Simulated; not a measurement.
# Ta2GaNi3: from a guess to a relaxed structure, part 3 of 3

Aim: relax a trial structure of Ta2GaNi3 and see where it ends.

DFT PBE, scalar-relativistic, plane waves, PAW.

### 4 Final relaxation

The end of the coarse run is made exact in the group found at a tolerance of 0.06 Å and reduced to its primitive cell. The moments had died out, so spin is switched off.

Contents of input.yaml:

```yaml
crystal:
  lattice:
    - [4.4611902151, 0.0, 0.0]
    - [-2.2305951075, 3.8635040574, 0.0]
    - [0.0, 0.0, 5.0544430062]
  atoms:
    - { symbol: Ta, position: [0.3333333333, 0.6666666667, 0.5323923324] }
    - { symbol: Ta, position: [0.6666666667, 0.3333333333, 0.5323923324] }
    - { symbol: Ga, position: [0.0, 0.0, 0.817249196] }
    - { symbol: Ni, position: [0.3333333333, 0.6666666667, 0.0367501574] }
    - { symbol: Ni, position: [0.6666666667, 0.3333333333, 0.0367501574] }
    - { symbol: Ni, position: [0.0, 0.0, 0.2866821045] }
basis:
  ecutwfc: 420
kpoints:
  mp_grid: { grid: [12, 12, 8] }
hamiltonian:
  xc: pbe
scf:
  occupations: { method: gaussian, width: 0.1 }
output:
  forces: true
  stress: true
  eigenvalues: true
  write_density: true
  write_potential: true
  elf: true
  volumetric_format: npy
relax:
  adjacent_minimum: "off"
  f_tol: 0.01
  max_steps: 80
  cell: { stress_tol: 0.05 }
```

Run with:

```sh
dft run input.yaml --threads 4 --pin off --max-ram 8192MiB --backend cpu --events-out ev --progress --plain --runs-dir out
```

The program printed:

```text
Warning: RAYON_NUM_THREADS=4 ignored (pool sized by the plan → 4); use --threads N
Engine: dft, aarch64-unknown-linux-gnu
Pseudopotentials: kind: paw
Pseudopotential: Ta, paw, valence charge 13, recommended cutoff 420 eV (normal), Ta.paw
Pseudopotential: Ga, paw, valence charge 13, recommended cutoff 420 eV (normal), Ga.paw
Pseudopotential: Ni, paw, valence charge 18, recommended cutoff 420 eV (normal), Ni.paw
Functional definition: PBE
  parameter kappa = 0.804
  parameter beta = 0.06672455060314922
  exchange = pbe_x(kappa = kappa, mu = beta*pi^2/3)
  correlation = pbe_c(beta = beta)
Crystal: 6 atoms, lattice volume = 87.118 Å³
Basis set: ecut = 420 eV, 1739 PW (Γ), exchange–correlation on 60×60×72 points (8 copies of the dense FFT grid, shifted against one another)
Bands: 56, of which v1, the nominal top of the filled ones, is band 47 counted from 1 (46 counted from 0)
Symmetry: 12 space group operations
Space group: P6mm (ITA 183), of the structure as read, at distance tolerance 4.4e-5 Å
k-points: 95 of 1152 (time reversal used)
Non-local potential: Ta, projectors of the file, l = 0: 3, l = 1: 2, l = 2: 2, l = 3: 1
Non-local potential: Ga, projectors of the file, l = 0: 2, l = 1: 2, l = 2: 3, l = 3: 1
Non-local potential: Ni, projectors of the file, l = 0: 3, l = 1: 2, l = 2: 3, l = 3: 1
PAW form: soft (Blöchl's): semilocal exchange-correlation on the pseudo side does not see the compensation charge
PAW one-centre angular grid: Ta, 590 points (default); XC on 64 Gauss nodes
PAW one-centre angular grid: Ga, 590 points (default); XC on 64 Gauss nodes
PAW one-centre angular grid: Ni, 590 points (default); XC on 64 Gauss nodes
Initial density: superposition of atomic densities (neutral atoms: chi_scale 0, normalization atom), corrected by the library's trained network
Initial wavefunctions: pseudopotential atomic-orbital guess
Functional: x = pbe(κ = 0.804, μ = 0.2195149727645171), c = pbe(β = 0.06672455060314922)
SCF iter   1: F=—  HF=-41165.042666 eV  |F-HF|=—  |Δ(HF+E_count)|=         —  Δρ=3.00e-2  dr2=7.19e-1  ethr=1.77e-3  ⟨swp⟩=5.9  Hψ=17797  notcnv=0  defer=15
preconditioner: auto → Kerker (q_TF=auto, 2.758 Å⁻¹)  [metal: Δε(μ)=0.006 eV  Ē_g=7.392 eV  σ=0.100 eV  W_gap=0.03  n_scr=22 (ndim 8)  ℏωp=29.0 eV  f_vac=0.000  D(μ)=7.72/eV (n_scr^D=84)]
SCF iter   2: F=—  HF=-41165.007479 eV  |F-HF|=—  |Δ(HF+E_count)|=   3.52e-2  Δρ=1.01e-2  dr2=1.17e-1  ethr=7.73e-4  ⟨swp⟩=2.0  Hψ=6718  notcnv=0  defer=95
SCF iter   3: F=—  HF=-41164.998074 eV  |F-HF|=—  |Δ(HF+E_count)|=   9.41e-3  Δρ=2.01e-3  dr2=9.08e-3  ethr=1.26e-4  ⟨swp⟩=1.0  Hψ=5122  notcnv=0  defer=95
SCF iter   4: F=—  HF=-41164.997003 eV  |F-HF|=—  |Δ(HF+E_count)|=   1.07e-3  Δρ=9.31e-4  dr2=8.34e-4  ethr=9.77e-6  ⟨swp⟩=2.5  Hψ=8116  notcnv=0  defer=95
SCF iter   5: F=—  HF=-41164.996898 eV  |F-HF|=—  |Δ(HF+E_count)|=   1.05e-4  Δρ=4.36e-4  dr2=1.15e-4  ethr=8.97e-7  ⟨swp⟩=2.1  Hψ=6929  notcnv=0  defer=95
SCF iter   6: F=—  HF=-41164.996829 eV  |F-HF|=—  |Δ(HF+E_count)|=   6.88e-5  Δρ=1.74e-4  dr2=1.97e-5  ethr=1.24e-7  ⟨swp⟩=2.2  Hψ=8106  notcnv=0  defer=95
SCF iter   7: F=—  HF=-41164.996832 eV  |F-HF|=—  |Δ(HF+E_count)|=   3.12e-6  Δρ=7.33e-5  dr2=5.03e-6  ethr=2.12e-8  ⟨swp⟩=2.2  Hψ=7650  notcnv=0  defer=95
SCF iter   8: F=—  HF=-41164.996831 eV  |F-HF|=—  |Δ(HF+E_count)|=   9.75e-7  Δρ=2.33e-5  dr2=4.61e-7  ethr=5.40e-9  ⟨swp⟩=2.1  Hψ=7171  notcnv=0  defer=95
SCF iter   9: F=-41164.996831 eV  HF=-41164.996831 eV  |F-HF|=2.45e-8  |Δ(HF+E_count)|=   6.01e-9  Δρ=5.65e-6  dr2=3.51e-8  ethr=1.08e-10  ⟨swp⟩=12.7  Hψ=36111  notcnv=0
SCF 1 converged in 9 iterations: F = -41164.996831 eV  dr2 = 3.51e-8
relax step   1: F+E_penalty+E_count = -41164.99683102 eV  Δ(F+E_penalty+E_count) = +0.000e0 eV  max|allowed force component| = 5.431e-2 eV/Å  Δτ_max = 0.0000 Å  P = +0.109 GPa  Ω = 87.118 Å³  (9 SCF iters, dr2 threshold 1.00e-7 eV, accepted)
Crystal: 6 atoms, lattice volume = 87.193 Å³
Initial density: handed on by an earlier stage of this run
Initial wavefunctions: those handed on with the density
iter 1 solved again at ethr=2.60e-7 eV; its pass at ethr=3.10e-3 eV (dr2=2.42e-4 eV) is discarded
SCF iter   1: F=—  HF=-41164.997160 eV  |F-HF|=—  |Δ(HF+E_count)|=         —  Δρ=5.70e-4  dr2=2.34e-4  ethr=2.60e-7  ⟨swp⟩=2.0  Hψ=21142  notcnv=0
preconditioner: auto → Kerker (q_TF=auto, 2.758 Å⁻¹)  [metal: Δε(μ)=0.001 eV  Ē_g=7.350 eV  σ=0.100 eV  W_gap=0.01  n_scr=22 (ndim 8)  ℏωp=29.0 eV  f_vac=0.000  D(μ)=8.35/eV (n_scr^D=108)]
SCF iter   2: F=—  HF=-41164.997146 eV  |F-HF|=—  |Δ(HF+E_count)|=   1.44e-5  Δρ=2.21e-4  dr2=4.71e-5  ethr=2.52e-7  ⟨swp⟩=1.0  Hψ=5320  notcnv=0
SCF iter   3: F=—  HF=-41164.997153 eV  |F-HF|=—  |Δ(HF+E_count)|=   7.55e-6  Δρ=7.11e-5  dr2=4.83e-6  ethr=5.06e-8  ⟨swp⟩=1.0  Hψ=5320  notcnv=0
SCF iter   4: F=—  HF=-41164.997153 eV  |F-HF|=—  |Δ(HF+E_count)|=   4.57e-7  Δρ=2.26e-5  dr2=3.05e-7  ethr=5.19e-9  ⟨swp⟩=2.3  Hψ=6735  notcnv=0
iter 5 did not close the SCF: its close was put off for the readings that it lacked (scf_convergence_deferred on its scf_iter line)
SCF iter   5: F=-41164.997153 eV  HF=-41164.997153 eV  |F-HF|=4.60e-8  |Δ(HF+E_count)|=   3.27e-8  Δρ=7.25e-6  dr2=3.85e-8  ethr=3.28e-10  ⟨swp⟩=2.0  Hψ=7862  notcnv=0
SCF iter   6: F=-41164.997153 eV  HF=-41164.997153 eV  |F-HF|=7.16e-9  |Δ(HF+E_count)|=   6.49e-9  Δρ=2.50e-6  dr2=3.43e-9  ethr=4.14e-11  ⟨swp⟩=6.0  Hψ=34129  notcnv=0
SCF 2 converged in 6 iterations: F = -41164.997153 eV  dr2 = 3.43e-9
relax step   2: F+E_penalty+E_count = -41164.99715291 eV  Δ(F+E_penalty+E_count) = -3.219e-4 eV  max|allowed force component| = 3.628e-2 eV/Å  Δτ_max = 0.0029 Å  P = -0.008 GPa  Ω = 87.193 Å³  energy of the carried Pulay correction = -3.026e-5 eV  (6 SCF iters, dr2 threshold 1.84e-7 eV, accepted)
Crystal: 6 atoms, lattice volume = 87.114 Å³
Basis set: ecut = 420 eV, 1715 PW (Γ), exchange–correlation on 60×60×72 points (8 copies of the dense FFT grid, shifted against one another)
iter 1 solved again at ethr=3.57e-7 eV; its pass at ethr=3.10e-3 eV (dr2=3.32e-4 eV) is discarded
SCF iter   1: F=—  HF=-41164.997386 eV  |F-HF|=—  |Δ(HF+E_count)|=         —  Δρ=6.85e-4  dr2=3.08e-4  ethr=3.57e-7  ⟨swp⟩=2.0  Hψ=21642  notcnv=0
preconditioner: auto → Kerker (q_TF=auto, 2.758 Å⁻¹)  [metal: Δε(μ)=0.002 eV  Ē_g=7.355 eV  σ=0.100 eV  W_gap=0.01  n_scr=22 (ndim 8)  ℏωp=29.0 eV  f_vac=0.000  D(μ)=8.33/eV (n_scr^D=108)]
SCF iter   2: F=—  HF=-41164.997339 eV  |F-HF|=—  |Δ(HF+E_count)|=   4.70e-5  Δρ=3.16e-4  dr2=1.01e-4  ethr=3.31e-7  ⟨swp⟩=1.0  Hψ=5320  notcnv=0
SCF iter   3: F=—  HF=-41164.997315 eV  |F-HF|=—  |Δ(HF+E_count)|=   2.47e-5  Δρ=8.24e-5  dr2=1.09e-5  ethr=1.08e-7  ⟨swp⟩=2.0  Hψ=7405  notcnv=0
SCF iter   4: F=—  HF=-41164.997323 eV  |F-HF|=—  |Δ(HF+E_count)|=   7.83e-6  Δρ=3.70e-5  dr2=9.26e-7  ethr=1.18e-8  ⟨swp⟩=2.0  Hψ=7602  notcnv=0
SCF iter   5: F=—  HF=-41164.997322 eV  |F-HF|=—  |Δ(HF+E_count)|=   6.41e-7  Δρ=1.57e-5  dr2=1.50e-7  ethr=9.96e-10  ⟨swp⟩=2.3  Hψ=7805  notcnv=0
SCF iter   6: F=-41164.997322 eV  HF=-41164.997322 eV  |F-HF|=1.07e-8  |Δ(HF+E_count)|=   3.44e-8  Δρ=4.39e-6  dr2=1.79e-8  ethr=8.85e-11  ⟨swp⟩=7.9  Hψ=33950  notcnv=0
SCF 3 converged in 6 iterations: F = -41164.997322 eV  dr2 = 1.79e-8
relax step   3: F+E_penalty+E_count = -41164.99732185 eV  Δ(F+E_penalty+E_count) = -1.689e-4 eV  max|allowed force component| = 1.346e-2 eV/Å  Δτ_max = 0.0059 Å  P = +0.164 GPa  Ω = 87.114 Å³  energy of the carried Pulay correction = +1.227e-6 eV  (6 SCF iters, dr2 threshold 8.23e-8 eV, accepted)
[... 11 lines left out ...]
relax step   4: F+E_penalty+E_count = -41164.99733930 eV  Δ(F+E_penalty+E_count) = -1.746e-5 eV  max|allowed force component| = 3.059e-3 eV/Å  Δτ_max = 0.0013 Å  P = -0.032 GPa  Ω = 87.221 Å³  energy of the carried Pulay correction = -4.155e-5 eV  (6 SCF iters, dr2 threshold 9.35e-8 eV, accepted)
Initial wavefunctions: pseudopotential atomic-orbital guess (no wavefunctions were taken with the density)
iter 1 solved again at ethr=2.24e-7 eV; its pass at ethr=3.10e-3 eV (dr2=2.08e-4 eV) is discarded
SCF iter   1: F=—  HF=-41164.997368 eV  |F-HF|=—  |Δ(HF+E_count)|=         —  Δρ=7.68e-6  dr2=2.75e-8  ethr=2.24e-7  ⟨swp⟩=3.0  Hψ=31984  notcnv=0
eigensolver tolerance schedule: the retry pair's looser diagonalisation over-reported the residual by 7564.70 of it (diagonalisation noise at 1.20 of the residual, at the tolerance the schedule requests for it); recorded, not acted on — ethr = c·dr2/N_el stays at c = 1.0e-1
preconditioner: auto → Kerker (q_TF=auto, 2.758 Å⁻¹)  [metal: Δε(μ)=0.003 eV  Ē_g=7.350 eV  σ=0.100 eV  W_gap=0.02  n_scr=22 (ndim 8)  ℏωp=28.9 eV  f_vac=0.000  D(μ)=8.36/eV (n_scr^D=108)]
SCF iter   2: F=—  HF=-41164.997374 eV  |F-HF|=—  |Δ(HF+E_count)|=   6.26e-6  Δρ=3.26e-6  dr2=3.57e-9  ethr=2.96e-11  ⟨swp⟩=3.0  Hψ=12935  notcnv=0
SCF iter   3: F=—  HF=-41164.997374 eV  |F-HF|=—  |Δ(HF+E_count)|=  3.78e-10  Δρ=1.47e-6  dr2=9.82e-10  ethr=3.84e-12  ⟨swp⟩=2.0  Hψ=7766  notcnv=0
SCF iter   4: F=—  HF=-41164.997374 eV  |F-HF|=—  |Δ(HF+E_count)|=  3.06e-10  Δρ=6.32e-7  dr2=3.90e-10  ethr=1.06e-12  ⟨swp⟩=2.0  Hψ=7351  notcnv=0
iter 5 did not close the SCF: its close was put off for the readings that it lacked (scf_convergence_deferred on its scf_iter line)
SCF iter   5: F=-41164.997374 eV  HF=-41164.997374 eV  |F-HF|=5.09e-11  |Δ(HF+E_count)|=  2.91e-11  Δρ=1.64e-7  dr2=2.46e-11  ethr=1.00e-12  ⟨swp⟩=1.9  Hψ=5451  notcnv=0
SCF iter   6: F=-41164.997374 eV  HF=-41164.997374 eV  |F-HF|=7.28e-12  |Δ(HF+E_count)|=  3.64e-11  Δρ=8.23e-8  dr2=5.14e-12  ethr=1.00e-12  ⟨swp⟩=4.7  Hψ=24698  notcnv=0
SCF 5 converged in 6 iterations: F = -41164.997374 eV  dr2 = 5.14e-12
relax step   5: F+E_penalty+E_count = -41164.99737418 eV  Δ(F+E_penalty+E_count) = -3.488e-5 eV  max|allowed force component| = 3.036e-3 eV/Å  Δτ_max = 0.0000 Å  P = -0.032 GPa  Ω = 87.221 Å³  stress off target by 3.21e-2 GPa  SCF on the basis re-selected at this cell (its energy is not comparable with the rows above)  (6 SCF iters)
basis re-selected at this cell: Δ(F+E_penalty+E_count) = -3.488e-5 eV, ΔP = +0.000 GPa vs the last step (what re-selecting the basis moved, of the pressure what is left beyond the Pulay correction that the steps carried, after the strain that the cell walked since its last selection, with what the two solves' SCF thresholds leave and, on support functions, any second-order correction that the steps lacked; it is no measure of the basis error at this ecutwfc). This SCF's stress stands 3.21e-2 GPa from its target on what of the cell is left free (relax.cell.stress_tol is 5.00e-2 GPa) and its largest allowed force component is 3.04e-3 eV/Å (relax.f_tol is 1.00e-2 eV/Å): within both
SCF converged after 6 iterations
Free energy (F): -41164.997374 eV
Harris-Foulkes:  -41164.997374 eV  (|F-HF|=7.28e-12)
Internal energy: -41164.955575 eV  (E = F + TS)
E sigma→0 (E₀):  -41164.976475 eV
Entropy (-TS):   -0.041799 eV (-6.967 meV/atom)
Fermi energy:    16.731288 eV
--- Per-component energies (eV) ---
  E_band       = -1131.736678
  E_kinetic    = 1699.393173
  E_local      = -14734.408077  (includes V_loc(G=0)·N_el)
  E_nonlocal   = 2375.616634
  E_hartree    = 6277.383147
  E_xc         = -758.389754
  E_vxc        = -791.542654  (∫ρ·V_xc dr)
  E_paw        = -23683.915627  (= ΣΔE_a)
  E_vpaw       = -2235.563911  (= ΣTr[D̂ρ^β])
  E_aug_tail   = 0.001683  (compensation charges beyond the density's cutoff)
  E_ewald      = -12340.636754
  E_smearing   = -0.041799  (= −TS)
  E_closure    = -0.000000  (closes the sum)
  Σ components = -41164.997374   (vs F -41164.997374, Δ=0.00e0)
--- Forces (eV/Å), atoms counted from 1 ---
  atom   1  Ta     0.00000000     0.00000000    -0.00054417
  atom   2  Ta    -0.00000000    -0.00000000    -0.00054417
  atom   3  Ga    -0.00000000     0.00000000     0.00303635
  atom   4  Ni    -0.00000000    -0.00000000    -0.00063434
  atom   5  Ni     0.00000000     0.00000000    -0.00063434
  atom   6  Ni    -0.00000000     0.00000000    -0.00068010
  max |Σ_I F_I| component: 7.88e-7 eV/Å
--- Stress (GPa, compression-positive) ---
       -0.031643       0.000000      -0.000000
        0.000000      -0.031643      -0.000000
       -0.000000      -0.000000      -0.032058
  P = ⅓ Tr σ = -0.0318 GPa (-0.318 kbar)
--- Band table (eV; the first three rows and the last of 95) ---
  k-point 0: bands = ["-86.3501", "-86.3399", "-86.1164", "-50.8253", "-50.5669", "-47.0790", "-47.0686", "-46.6155", "-46.6155", "-46.6027", "-46.5637", "-46.5637", "-46.4804", "-46.4804", "-17.9457", "-17.9457", "-17.5450", "-17.1864", "-16.6870", "-16.6870", "2.1204", "2.1570", "2.1570", "2.1648", "2.1648", "7.2165", "12.1566", "12.9158", "13.2667", "13.2667", "13.8250", "13.8485", "13.8544", "13.8544", "14.5300", "14.5300", "14.8694", "14.8694", "14.9419", "14.9419", "15.5246", "15.5246", "16.1767", "16.8612", "16.8612", "17.3073", "17.3073", "17.7116", "17.7116", "19.0726", "19.1161", "19.1161", "19.2300", "20.7694", "21.2051", "21.2051"]
  k-point 1: bands = ["-86.3501", "-86.3399", "-86.1164", "-50.8255", "-50.5671", "-47.0787", "-47.0684", "-46.6155", "-46.6155", "-46.6027", "-46.5637", "-46.5637", "-46.4804", "-46.4804", "-17.9457", "-17.9457", "-17.5469", "-17.1880", "-16.6870", "-16.6870", "2.1230", "2.1573", "2.1573", "2.1648", "2.1648", "7.3163", "11.7557", "13.0189", "13.3203", "13.3203", "13.8024", "13.8024", "13.9595", "14.0539", "14.5943", "14.5943", "14.8402", "14.8402", "14.9775", "14.9775", "15.4995", "15.4995", "16.1510", "16.8579", "16.8579", "17.2027", "17.2027", "17.7098", "17.7098", "18.9632", "18.9632", "19.1075", "19.2037", "20.8064", "21.4564", "21.4564"]
  k-point 2: bands = ["-86.3501", "-86.3399", "-86.1164", "-50.8259", "-50.5676", "-47.0780", "-47.0677", "-46.6155", "-46.6155", "-46.6027", "-46.5637", "-46.5637", "-46.4804", "-46.4804", "-17.9458", "-17.9458", "-17.5516", "-17.1920", "-16.6871", "-16.6871", "2.1292", "2.1579", "2.1579", "2.1647", "2.1647", "7.6003", "10.9659", "13.3069", "13.4718", "13.4718", "13.7041", "13.7041", "14.3297", "14.3344", "14.7134", "14.7134", "14.7388", "14.7388", "15.0791", "15.0791", "15.4397", "15.4397", "16.0386", "16.8504", "16.8504", "16.9938", "16.9938", "17.7036", "17.7036", "18.6265", "18.6265", "18.7410", "19.3200", "21.1018", "22.0975", "22.0975"]
  k-point 94: bands = ["-86.3450", "-86.3450", "-86.1164", "-50.6989", "-50.6989", "-47.0719", "-47.0719", "-46.6231", "-46.6004", "-46.5897", "-46.5897", "-46.5577", "-46.4806", "-46.4806", "-18.1139", "-17.3794", "-17.3794", "-17.3266", "-17.3266", "-16.4930", "2.1438", "2.1581", "2.1581", "2.1705", "2.1705", "9.6485", "11.7292", "12.3534", "12.3534", "13.2239", "13.2239", "13.8191", "14.2683", "14.6440", "14.6440", "14.6671", "14.6671", "15.0132", "15.0903", "15.0903", "15.4040", "15.4040", "15.5041", "16.2943", "16.4005", "16.4005", "16.5567", "16.5567", "16.9507", "17.7355", "18.5079", "18.5079", "19.4670", "19.4670", "21.0112", "23.7061"]
--- Relaxed structure (4 steps of the walk, 4 accepted, 1 SCFs on fresh bases) ---
  F+E_penalty+E_count = -41164.99737418 eV   max|allowed force component| = 3.036e-3 eV/Å   (the final SCF, on the basis selected at the relaxed cell)
  cell:  # Å, volume = 87.2209 Å³
    - [4.467793694565714, -2.8910165403718334e-11, 8.075662838504897e-36]
    - [-2.23389684725782, 3.869222838376297, 8.946563677428542e-34]
    - [-4.574785608809633e-36, 4.574785608809633e-36, 5.045493993818021]
  atoms:
    - { symbol: Ta, position: [0.3333333333333333, 0.6666666666666666, 0.532443620997605] }
    - { symbol: Ta, position: [0.6666666666666667, 0.3333333333333333, 0.532443620997605] }
    - { symbol: Ga, position: [-6.314832153681932e-35, -3.305978253278408e-35, 0.815979154207342] }
    - { symbol: Ni, position: [0.3333333333333333, 0.6666666666666666, 0.03666221667365426] }
    - { symbol: Ni, position: [0.6666666666666667, 0.3333333333333333, 0.03666221667365426] }
    - { symbol: Ni, position: [-9.030646737914166e-35, -4.240652733269832e-35, 0.28802545055013895] }
```

Run time: 73 s. Hardware: 4 threads of Arm Neoverse V2, shared host; peak memory 0.67 GiB.

Step by step:

```
step  energy from step 1 (eV/cell)  largest force component (eV/Å)  pressure (GPa)  volume (Å³)
   1                        0.0000                          0.0543            0.11        87.12
   2                       -0.0003                          0.0363           -0.01        87.19
   3                       -0.0005                          0.0135            0.16        87.11
   4                       -0.0005                          0.0031           -0.03        87.22
   5                       -0.0005                          0.0030           -0.03        87.22
```

Step 1 is the start. Step 5 repeats the geometry before it on a plane-wave basis chosen anew for that cell, so its energy need not be comparable with the rows above.

|  | before | after | change |
| --- | --- | --- | --- |
| a (Å) | 4.461 | 4.468 | +0.1 % |
| b (Å) | 4.461 | 4.468 | +0.1 % |
| c (Å) | 5.054 | 5.045 | -0.2 % |
| volume (Å³/atom) | 14.52 | 14.54 | +0.1 % |
| shortest distance (Å) | 2.373 | 2.382 | +0.4 % |
| space group (0.01 Å) | P6mm | P6mm | same |

Forces and stress were held to the start's 12 operations: a distortion of lower symmetry was not tested.

Density in a lattice plane of the grid's cell (edges 4.47 and 5.05 Å, at 0.333 of the third edge), which holds Ta and Ni.

Values in e/Å³, 12 rows by 10 columns:
```
 0.18  0.20  0.21  0.19  0.20  0.49  2.48  3.49  0.85  0.24
 0.19  0.22  0.22  0.19  0.19  0.25  0.41  0.47  0.30  0.20
 0.20  0.22  0.23  0.21  0.20  0.26  0.44  0.50  0.30  0.21
 0.24  0.24  0.24  0.23  0.26  0.64  2.17  2.61  1.04  0.31
 0.29  0.27  0.27  0.28  0.39  1.86  4.33  4.29  2.91  0.58
 0.30  0.29  0.29  0.29  0.42  2.09  4.36  4.06  3.21  0.64
 0.25  0.26  0.26  0.25  0.29  0.85  2.86  3.37  1.42  0.35
 0.21  0.23  0.24  0.21  0.21  0.29  0.58  0.69  0.35  0.22
 0.18  0.21  0.21  0.19  0.18  0.25  0.40  0.44  0.29  0.19
 0.17  0.19  0.19  0.17  0.19  0.44  1.94  2.68  0.72  0.23
 0.17  0.19  0.19  0.18  0.23  1.39 17.23 28.40  3.52  0.32
 0.18  0.19  0.20  0.19  0.24  1.54 20.29 33.77  4.00  0.34
```
Columns run along the first of these edges and rows up along the second, over one cell in 10 and 12 even steps from the bottom left corner. Atoms in the plane (fractional): Ta at (0.67, 0.53), Ni at (0.67, 0.04).

ELF in the same plane.

Ten even steps from ' ' (0.13) to '@' (0.75):
```
::::::::::::::::::..    ..--====--::..    ..
------::::------::::..  ....::::....    ..::
--------------------::................::----
======----==========--::::::::::::::::----==
======----========--::......::::........--==
====--------====--::..  ::==****++::    ..--
==--::::::::--==--::..::**%%@@@@@@##--....--
==--::....::--==--::--**%%%%**++##%%##--..--
==--::....::--==--::==##%%++    --%%%%++::--
==--::....::--==--::==##%%++..  ==%%%%++::--
==--::::::::--==--::::++%%%%####%%%%**::..--
==----::::::------::....==##@@@@%%++::  ..--
------::::::------::..  ..::====--..    ::--
----::::::::--------::::..............::----
--::::::::::::::------::::::::::::::::------
::::::....::::::::::....................::::
::::..........::::..    ..::::::::..    ..::
..................    ..::==++++==::..    ..
..................    ..--++%%%%**==::    ..
::::..............    ..--++####++--..    ..
```
Columns run along the first of these edges and rows up along the second, over one cell in 22 and 20 even steps from the bottom left corner. Atoms in the plane (fractional): Ta at (0.67, 0.53), Ni at (0.67, 0.04).

Both are smooth fields of the valence electrons: close to the nuclei they are not physical.

### 5 Results

This closing draws on all 3 parts. Changes of volume or cell count from the first structure of part 1.

```
                              quantity                                                                       value
symmetry at the end (tolerance 0.05 Å)                                                  space group P6mm (No. 183)
                     conventional cell  a = 4.468 Å, b = 4.468 Å, c = 5.045 Å, α = 90.00°, β = 90.00°, γ = 120.00°
                                volume                                                               14.54 Å³/atom
              energy over the elements                                                               +0.28 eV/atom
                       gap on the mesh                                                                none (metal)
```

The space group P6mm (No. 183) is kept, and the volume per atom grows by 11.4 % from the first guess. With a positive formation energy it can't be a ground state. No finished test with a distortion of lower symmetry is shown, so the end may be a saddle point. Spin-orbit coupling is left out for Ta. Other magnetic orders were not searched.
